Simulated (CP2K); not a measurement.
**C2H5F2Si (SMILES CC[Si](F)F): MNDO**

What is the energy difference between two shapes of C2H5F2Si at MNDO? 

The calculation is run with CP2K 2026.2.

2 further runs of the same task are left out: 1 that didn't finish, 1 set aside as unsound or not needed.

**1. The system as given**

C2H5F2Si: 10 atoms, total charge 0, spin state doublet. SMILES: `CC[Si](F)F`. The shape is that of a GFN2-xTB optimisation. This is one conformer, not always the lowest.

Bond lengths: C1–C2 1.523 Å, C2–Si3 1.900 Å, Si3–F4 1.615 Å, Si3–F5 1.618 Å, C1–H6 1.087 Å, C1–H7 1.087 Å, C1–H8 1.089 Å, C2–H9 1.090 Å, C2–H10 1.095 Å. Some angles: C1–C2–Si3 113.8°, C2–Si3–F4 108.9°, C2–Si3–F5 108.6°, F4–Si3–F5 98.1°, C1–C2–H9 109.7°, C1–C2–H10 109.4°, Si3–C2–H9 110.0°, Si3–C2–H10 106.7°, C2–C1–H6 111.0°, C2–C1–H7 110.8°.

**2. The energy at MNDO**

File molecule.pdb:

```
HETATM    1 C    MOL A   1      -0.960   0.324   0.852  1.00  0.00           C
HETATM    2 C    MOL A   1       0.156   0.537  -0.162  1.00  0.00           C
HETATM    3 Si   MOL A   1       0.533  -0.994  -1.222  1.00  0.00          SI
HETATM    4 F    MOL A   1       1.126  -2.157  -0.271  1.00  0.00           F
HETATM    5 F    MOL A   1       1.869  -0.705  -2.087  1.00  0.00           F
HETATM    6 H    MOL A   1      -1.905   0.123   0.354  1.00  0.00           H
HETATM    7 H    MOL A   1      -0.734  -0.515   1.505  1.00  0.00           H
HETATM    8 H    MOL A   1      -1.081   1.213   1.469  1.00  0.00           H
HETATM    9 H    MOL A   1      -0.086   1.385  -0.803  1.00  0.00           H
HETATM   10 H    MOL A   1       1.082   0.790   0.365  1.00  0.00           H
END
```

File mol.inp:

```
&GLOBAL
 PROJECT_NAME mol
 RUN_TYPE ENERGY
 PRINT_LEVEL MEDIUM
&END GLOBAL

&FORCE_EVAL
 METHOD Quickstep
 &DFT
  CHARGE 0
  MULTIPLICITY 2
  UKS T
  ! Quickstep
  &QS
   METHOD MNDO
   EPS_DEFAULT 1.0E-10
   &SE
    &COULOMB
     CUTOFF [angstrom] 50
     RC_RANGE [angstrom] 0
    &END COULOMB
    &EXCHANGE
     CUTOFF [angstrom] 50
     RC_RANGE [angstrom] 0
    &END EXCHANGE
   &END SE
  &END QS
  &POISSON
   PERIODIC NONE
   POISSON_SOLVER ANALYTIC
  &END POISSON
  &SCF
   SCF_GUESS ATOMIC
   EPS_SCF 1.0E-07
   MAX_SCF 150
   ADDED_MOS 2
   &DIAGONALIZATION
    ALGORITHM STANDARD
   &END DIAGONALIZATION
   &MIXING
    METHOD DIRECT_P_MIXING
    ALPHA 0.4
   &END MIXING
  &END SCF
  &PRINT
   &MOMENTS
    PERIODIC F
    REFERENCE COM
    MAX_MOMENT 1
   &END MOMENTS
   &MO ON
    ENERGIES T
    OCCUPATION_NUMBERS T
    NDIGITS 6
    &EACH
     QS_SCF 0
    &END EACH
    ADD_LAST NUMERIC
   &END MO
   &HIRSHFELD OFF
   &END HIRSHFELD
  &END PRINT
 &END DFT
 ! structure
 &SUBSYS
  &CELL
   ABC [angstrom] 11.8 11.5 11.6
   PERIODIC NONE
  &END CELL
  &TOPOLOGY
   COORD_FILE_NAME molecule.pdb
   COORD_FILE_FORMAT PDB
   CONN_FILE_FORMAT OFF
   &CENTER_COORDINATES
   &END CENTER_COORDINATES
  &END TOPOLOGY
 &END SUBSYS
&END FORCE_EVAL
```

Started as:

```sh
OMP_NUM_THREADS=1 cp2k.psmp -i mol.inp > mol.out 2>&1
```

Output:

```text
CP2K| version string:                                       CP2K version 2026.2
[...]
 GLOBAL| Method name                                                        CP2K
[...]
 GLOBAL| Run type                                                         ENERGY
[...]
                             - Atoms:                                         10
[...]
                             - Spherical basis functions:                     25
[...]
 Number of electrons:                                                         16
[...]
     1 P_Mix/Diag. 0.40E+00    0.0     0.39604321       -43.9749669307 -4.40E+01
[...]
    21 DIIS/Diag.  0.81E-07    0.0     0.00000006       -50.5962922139 -2.63E-13
  *** SCF run converged in    21 steps ***
  Core-core repulsion energy [eV]:                           2197.81398345817752
  Core Hamiltonian energy [eV]:                             -2294.39835903555422
  Two-electron integral energy [eV]:                        -2560.42150714755508
  Electronic energy [eV]:                                   -3574.60911260933153
  Total energy [eV]:                                        -1376.79512915115401
  Atomic reference energy [eV]:                              1369.19587088751064
  Heat of formation [kcal/mol]:                              -175.24307256018011
[...]
 SE_DIPOLE| Moment [Debye]          2.85253737      -0.78555549       0.53521842
 SE_DIPOLE| Derivative [a.u.]       0.00000000       0.00000000       0.00000000
 ENERGY| Total FORCE_EVAL ( QS ) energy [hartree]            -50.596292213908477
[...]
```

It took 0.32 s on 1 thread of Arm Neoverse V1, shared host.

**3. The distorted shape at the same level**

File molecule.pdb:

```
HETATM    1 C    MOL A   1      -0.987   0.302   0.960  1.00  0.00           C
HETATM    2 C    MOL A   1       0.172   0.611  -0.139  1.00  0.00           C
HETATM    3 Si   MOL A   1       0.549  -1.025  -1.267  1.00  0.00          SI
HETATM    4 F    MOL A   1       1.156  -2.103  -0.316  1.00  0.00           F
HETATM    5 F    MOL A   1       1.850  -0.699  -2.084  1.00  0.00           F
HETATM    6 H    MOL A   1      -1.948   0.147   0.485  1.00  0.00           H
HETATM    7 H    MOL A   1      -0.782  -0.416   1.661  1.00  0.00           H
HETATM    8 H    MOL A   1      -1.110   1.189   1.504  1.00  0.00           H
HETATM    9 H    MOL A   1      -0.038   1.297  -0.780  1.00  0.00           H
HETATM   10 H    MOL A   1       1.094   0.789   0.289  1.00  0.00           H
END
```

File gas.inp:

```
&GLOBAL
    PROJECT gas
    RUN_TYPE ENERGY
    PRINT_LEVEL MEDIUM
&END GLOBAL

&FORCE_EVAL
    METHOD QUICKSTEP
    &DFT
        CHARGE 0
        MULTIPLICITY 2
        UNRESTRICTED_KOHN_SHAM T
        &QS
            METHOD MNDO
            EPS_DEFAULT 1.0E-10
            &SE
                &COULOMB
                    CUTOFF [angstrom] 50
                    RC_RANGE [angstrom] 0
                &END COULOMB
                &EXCHANGE
                    CUTOFF [angstrom] 50
                    RC_RANGE [angstrom] 0
                &END EXCHANGE
            &END SE
        &END QS
        &POISSON
            PERIODIC NONE
            POISSON_SOLVER ANALYTIC
        &END POISSON
        &SCF
            SCF_GUESS ATOMIC
            EPS_SCF 1.0E-07
            MAX_SCF 150
            ADDED_MOS 2
            &DIAGONALIZATION
                ALGORITHM STANDARD
            &END DIAGONALIZATION
            &MIXING
                METHOD DIRECT_P_MIXING
                ALPHA 0.4
            &END MIXING
        &END SCF
        &PRINT
            &MOMENTS
                PERIODIC F
                REFERENCE COM
                MAX_MOMENT 1
            &END MOMENTS
            &MO ON
                ENERGIES T
                OCCUPATION_NUMBERS T
                NDIGITS 6
                &EACH
                    QS_SCF 0
                &END EACH
                ADD_LAST NUMERIC
            &END MO
            &HIRSHFELD OFF
            &END HIRSHFELD
        &END PRINT
    &END DFT
    &SUBSYS
        &CELL
            ABC [angstrom] 11.8 11.4 11.7
            PERIODIC NONE
        &END CELL
        &TOPOLOGY
            COORD_FILE_NAME molecule.pdb
            COORD_FILE_FORMAT PDB
            CONN_FILE_FORMAT OFF
            &CENTER_COORDINATES
            &END CENTER_COORDINATES
        &END TOPOLOGY
    &END SUBSYS
&END FORCE_EVAL
```

Started as:

```sh
OMP_NUM_THREADS=1 cp2k.psmp gas.inp > gas.out
```

Output:

```text
CP2K| version string:                                       CP2K version 2026.2
[...]
 GLOBAL| Method name                                                        CP2K
[...]
 GLOBAL| Run type                                                         ENERGY
[...]
                             - Atoms:                                         10
[...]
                             - Spherical basis functions:                     25
[...]
 Number of electrons:                                                         16
[...]
     1 P_Mix/Diag. 0.40E+00    0.0     0.39529889       -43.8036168796 -4.38E+01
[...]
    22 DIIS/Diag.  0.34E-07    0.0     0.00000006       -50.5471475057 -1.07E-13
  *** SCF run converged in    22 steps ***
  Core-core repulsion energy [eV]:                           2202.83502200150178
  Core Hamiltonian energy [eV]:                             -2296.06968416356813
  Two-electron integral energy [eV]:                        -2564.44634294105981
  Electronic energy [eV]:                                   -3578.29285563409758
  Total energy [eV]:                                        -1375.45783363259625
  Atomic reference energy [eV]:                              1369.19587088751064
  Heat of formation [kcal/mol]:                              -144.40430284574029
[...]
 SE_DIPOLE| Moment [Debye]          2.55469991      -0.35234006       0.60772367
 SE_DIPOLE| Derivative [a.u.]       0.00000000       0.00000000       0.00000000
 ENERGY| Total FORCE_EVAL ( QS ) energy [hartree]            -50.547147505737534
[...]
```

It took 0.3 s on 1 thread of Arm Neoverse V1, shared host.

**4. What came out**

Level: MNDO.

| quantity | value |
| --- | --- |
| first shape: total energy | -50.59629 Eh |
| first shape: dipole moment | 3.01 D |
| first shape: HOMO energy (highest over α and β) | -9.19 eV |
| first shape: LUMO energy (lowest over α and β) | -0.89 eV |
| first shape: heat of formation | -175.2 kcal/mol |
| distorted shape: total energy | -50.54715 Eh |
| distorted shape: dipole moment | 2.65 D |
| distorted shape: HOMO energy (highest over α and β) | -8.94 eV |
| distorted shape: LUMO energy (lowest over α and β) | -0.85 eV |
| distorted shape: heat of formation | -144.4 kcal/mol |
| energy change with the atoms displaced | 1.337 eV |

**Reading.** With the atoms displaced the energy rises by 1.34 eV (129 kJ/mol). The first shape isn't relaxed at this level, so the change isn't measured from a minimum.
